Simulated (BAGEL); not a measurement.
**C2H5AlS (SMILES C=C[S][AlH2]) at B3LYP/6-31G(d) (density fitting with qzvpp-jkfit, spherical functions)**

Aim: the energy change on altering one bond length of C2H5AlS at B3LYP/6-31G* (density fitting with qzvpp-jkfit, spherical functions), from 2 runs. 

The calculation is run with BAGEL 1.2.2.

## 1. Starting point

C2H5AlS has 9 atoms, charge 0, and is taken as a singlet. SMILES: `C=C[S][AlH2]`. Geometry: a GFN2-xTB relaxation, a rough one for these elements and not checked as a minimum. This is one conformer, not always the lowest.

Bond lengths: C1–C2 1.328 Å, C2–S3 1.786 Å, S3–Al4 2.197 Å, C1–H5 1.078 Å, C1–H6 1.081 Å, C2–H7 1.081 Å, Al4–H8 1.535 Å, Al4–H9 1.537 Å. Angles: C1–C2–S3 124.0°, C2–S3–Al4 81.9°, C1–C2–H7 122.1°, S3–C2–H7 113.7°, C2–C1–H5 121.1°, C2–C1–H6 121.7°, S3–Al4–H8 124.1°, S3–Al4–H9 116.7°, H5–C1–H6 117.2°, H8–Al4–H9 119.2°.

## 2. A single-point energy at B3LYP/6-31G(d) (density fitting with qzvpp-jkfit, spherical functions)

The input, dft.json:

```json
{ "bagel": [

{
  "title": "molecule",
  "basis": "6-31gs.json",
  "df_basis": "qzvpp-jkfit",
  "angstrom": "true",
  "geometry": [
    { "atom": "C", "xyz": [      -0.516030,       1.132670,       0.559000 ] },
    { "atom": "C", "xyz": [       0.745170,       0.779020,       0.341030 ] },
    { "atom": "S", "xyz": [       1.437720,      -0.795770,       0.820380 ] },
    { "atom": "Al", "xyz": [      -0.031090,      -1.535760,      -0.636000 ] },
    { "atom": "H", "xyz": [      -0.871430,       2.115590,       0.295890 ] },
    { "atom": "H", "xyz": [      -1.211430,       0.473780,       1.059710 ] },
    { "atom": "H", "xyz": [       1.468660,       1.462100,      -0.080960 ] },
    { "atom": "H", "xyz": [      -1.540960,      -1.613220,      -0.371210 ] },
    { "atom": "H", "xyz": [       0.519400,      -2.018410,      -1.987840 ] }
  ]
},

{
  "title": "ks",
  "xc_func": "b3lyp"
},

{
  "title": "print",
  "file": "orbitals.molden",
  "orbitals": "true"
}

]}
```

The basis set 6-31G* is read from a file made from the Basis Set Exchange's data (not shown).

The run is started by

```
$ BAGEL_NUM_THREADS=1 BAGEL dft.json > dft.out
```

The program printed:

```text
* using 1 threads per process

  ===============================================================
  ===============================================================

  *** Geometry ***

  { "atom" : "C", "xyz" : [     -0.975155,      2.140436,      1.056357 ] },
  { "atom" : "C", "xyz" : [      1.408167,      1.472134,      0.644453 ] },
  { "atom" : "S", "xyz" : [      2.716897,     -1.503787,      1.550294 ] },
  { "atom" : "Al", "xyz" : [     -0.058752,     -2.902166,     -1.201866 ] },
  { "atom" : "H", "xyz" : [     -1.646764,      3.997886,      0.559151 ] },
  { "atom" : "H", "xyz" : [     -2.289271,      0.895314,      2.002562 ] },
  { "atom" : "H", "xyz" : [      2.775365,      2.762969,     -0.152992 ] },
  { "atom" : "H", "xyz" : [     -2.911992,     -3.048544,     -0.701485 ] },
  { "atom" : "H", "xyz" : [      0.981524,     -3.814242,     -3.756473 ] },

  Number of auxiliary basis functions:      496

  Since a DF basis is specified, we compute 2- and 3-index integrals:
    o Being stored without compression. Storage requirement is 0.022 GB

  Number of basis functions:       74
  Number of electrons      :       46

    * METHOD: MOLECULE                             0.21

  *** Kohn-Sham DFT ***

    * Removing 16752 points whose weight is below 1.00e-10
    * Grid points: 117402

  === Nuclear Repulsion ===
   188.5558850690

       - DIIS with orbital gradients will be used.

  === KS iteration (b3lyp / 6-31gs.json) ===
      0       -672.72005349          0.15085549           0.30
      1       -586.28292770          0.18766707           0.29
      2       -659.67909714          0.09321665           0.29
      3       -697.48425771          0.14376657           0.28
      4       -707.57414227          0.09086108           0.29
      5       -701.01809693          0.14491399           0.28
      6       -705.72516113          0.11522193           0.29
      7       -705.40289915          0.11821202           0.29
      8       -666.38254960          0.15658282           0.29
      9       -719.35925012          0.02810121           0.29
     10       -719.34738713          0.03168800           0.29
     11       -719.81315070          0.00479157           0.28
     12       -719.82340078          0.00238912           0.29
     13       -719.82556942          0.00101319           0.29
     14       -719.82598949          0.00012095           0.29
     15       -719.82599463          0.00004093           0.29
     16       -719.82599561          0.00001322           0.29
     17       -719.82599574          0.00000397           0.29
     18       -719.82599575          0.00000096           0.29
     19       -719.82599575          0.00000038           0.29
     20       -719.82599575          0.00000019           0.29
     21       -719.82599575          0.00000003           0.28
     22       -719.82599575          0.00000001           0.29
     23       -719.82599575          0.00000001           0.28
     24       -719.82599575          0.00000000           0.29
    * SCF iteration converged.

    * Permanent dipole moment:
           (    0.408326,    -0.470297,     0.134431) a.u.

    * METHOD: KS                                   7.70

    * METHOD: PRINT                                0.01

  ===============================================================
```

Wall time 8.1 s (1 thread of Arm Neoverse V2, shared host); peak memory 0.43 GiB.

## 3. The distorted shape at the same level

The input, job.json:

```json
{ "bagel": [

{
  "title": "molecule",
  "basis": "6-31gs.json",
  "df_basis": "qzvpp-jkfit",
  "angstrom": true,
  "geometry": [
    { "atom": "C", "xyz": [      -0.619927,       1.368923,       0.487087 ] },
    { "atom": "C", "xyz": [       0.641273,       1.015273,       0.269117 ] },
    { "atom": "S", "xyz": [       1.437720,      -0.795770,       0.820380 ] },
    { "atom": "Al", "xyz": [      -0.031090,      -1.535760,      -0.636000 ] },
    { "atom": "H", "xyz": [      -0.975327,       2.351843,       0.223977 ] },
    { "atom": "H", "xyz": [      -1.315327,       0.710033,       0.987797 ] },
    { "atom": "H", "xyz": [       1.364763,       1.698353,      -0.152873 ] },
    { "atom": "H", "xyz": [      -1.540960,      -1.613220,      -0.371210 ] },
    { "atom": "H", "xyz": [       0.519400,      -2.018410,      -1.987840 ] }
  ]
},

{ "title": "ks", "xc_func": "b3lyp" },

{ "title": "print", "file": "orbitals.molden", "orbitals": true }

]}
```

The basis set 6-31G* is read from a file made from the Basis Set Exchange's data (not shown).

The run is started by

```
$ BAGEL_NUM_THREADS=1 BAGEL job.json > job.out
```

The program printed:

```text
* using 1 threads per process

  ===============================================================
  ===============================================================

  *** Geometry ***

  { "atom" : "C", "xyz" : [     -1.171492,      2.586890,      0.920461 ] },
  { "atom" : "C", "xyz" : [      1.211830,      1.918588,      0.508557 ] },
  { "atom" : "S", "xyz" : [      2.716897,     -1.503787,      1.550294 ] },
  { "atom" : "Al", "xyz" : [     -0.058752,     -2.902166,     -1.201866 ] },
  { "atom" : "H", "xyz" : [     -1.843101,      4.444339,      0.423255 ] },
  { "atom" : "H", "xyz" : [     -2.485608,      1.341768,      1.866666 ] },
  { "atom" : "H", "xyz" : [      2.579028,      3.209422,     -0.288888 ] },
  { "atom" : "H", "xyz" : [     -2.911992,     -3.048544,     -0.701485 ] },
  { "atom" : "H", "xyz" : [      0.981524,     -3.814242,     -3.756473 ] },

  Number of auxiliary basis functions:      496

  Since a DF basis is specified, we compute 2- and 3-index integrals:
    o Being stored without compression. Storage requirement is 0.022 GB

  Number of basis functions:       74
  Number of electrons      :       46

    * METHOD: MOLECULE                             0.21

  *** Kohn-Sham DFT ***

    * Removing 16290 points whose weight is below 1.00e-10
    * Grid points: 117864

  === Nuclear Repulsion ===
   180.3872085125

       - DIIS with orbital gradients will be used.

  === KS iteration (b3lyp / 6-31gs.json) ===
      0       -664.44662649          0.16089204           0.31
      1       -574.20560213          0.20708514           0.29
      2       -654.37762664          0.07272138           0.29
      3       -681.65022350          0.17768194           0.29
      4       -689.79598376          0.14169573           0.29
      5       -691.31934094          0.14332061           0.29
      6       -691.26681943          0.14314801           0.29
      7       -690.35114027          0.14687963           0.29
      8       -666.22766208          0.11584342           0.29
      9       -707.96865203          0.08537007           0.29
     10       -713.89499320          0.07989718           0.29
     11       -716.68993105          0.06306714           0.29
     12       -714.60144751          0.07556808           0.29
     13       -717.06859682          0.05490046           0.29
     14       -687.78536171          0.24548632           0.29
     15       -717.57857256          0.06045005           0.29
     16       -719.67670219          0.01452883           0.29
     17       -719.73537445          0.01391706           0.29
     18       -719.80882168          0.00244434           0.29
     19       -719.81119568          0.00075509           0.29
     20       -719.81154556          0.00008653           0.29
     21       -719.81154902          0.00001962           0.29
     22       -719.81154919          0.00000669           0.29
     23       -719.81154921          0.00000252           0.29
     24       -719.81154922          0.00000177           0.29
     25       -719.81154922          0.00000035           0.29
     26       -719.81154922          0.00000010           0.29
     27       -719.81154922          0.00000003           0.29
     28       -719.81154922          0.00000001           0.29
    * SCF iteration converged.

    * Permanent dipole moment:
           (    0.500303,    -0.567802,     0.168105) a.u.

    * METHOD: KS                                   8.92

    * METHOD: PRINT                                0.01

  ===============================================================
```

Run time: 9.3 s. Hardware: 1 thread of Arm Neoverse V2, shared host; peak memory 0.43 GiB.

## 4. Summary of results

At B3LYP/6-31G* (density fitting with qzvpp-jkfit, spherical functions):

| quantity | value |
| --- | --- |
| first shape: total energy | -719.82600 Eh |
| first shape: dipole moment | 1.62 D |
| first shape: HOMO energy | -6.41 eV |
| first shape: LUMO energy | -1.38 eV |
| first shape: HOMO–LUMO gap | 5.03 eV |
| distorted shape: total energy | -719.81155 Eh |
| distorted shape: dipole moment | 1.97 D |
| distorted shape: HOMO energy | -6.53 eV |
| distorted shape: LUMO energy | -1.50 eV |
| distorted shape: HOMO–LUMO gap | 5.03 eV |
| energy change with the C2–S3 bond stretched from 1.786 to 2.054 Å | 0.393 eV |

With the C2–S3 bond stretched from 1.786 to 2.054 Å the energy rises by 0.39 eV (37.9 kJ/mol). The first shape isn't relaxed at this level, so the change isn't measured from a minimum.
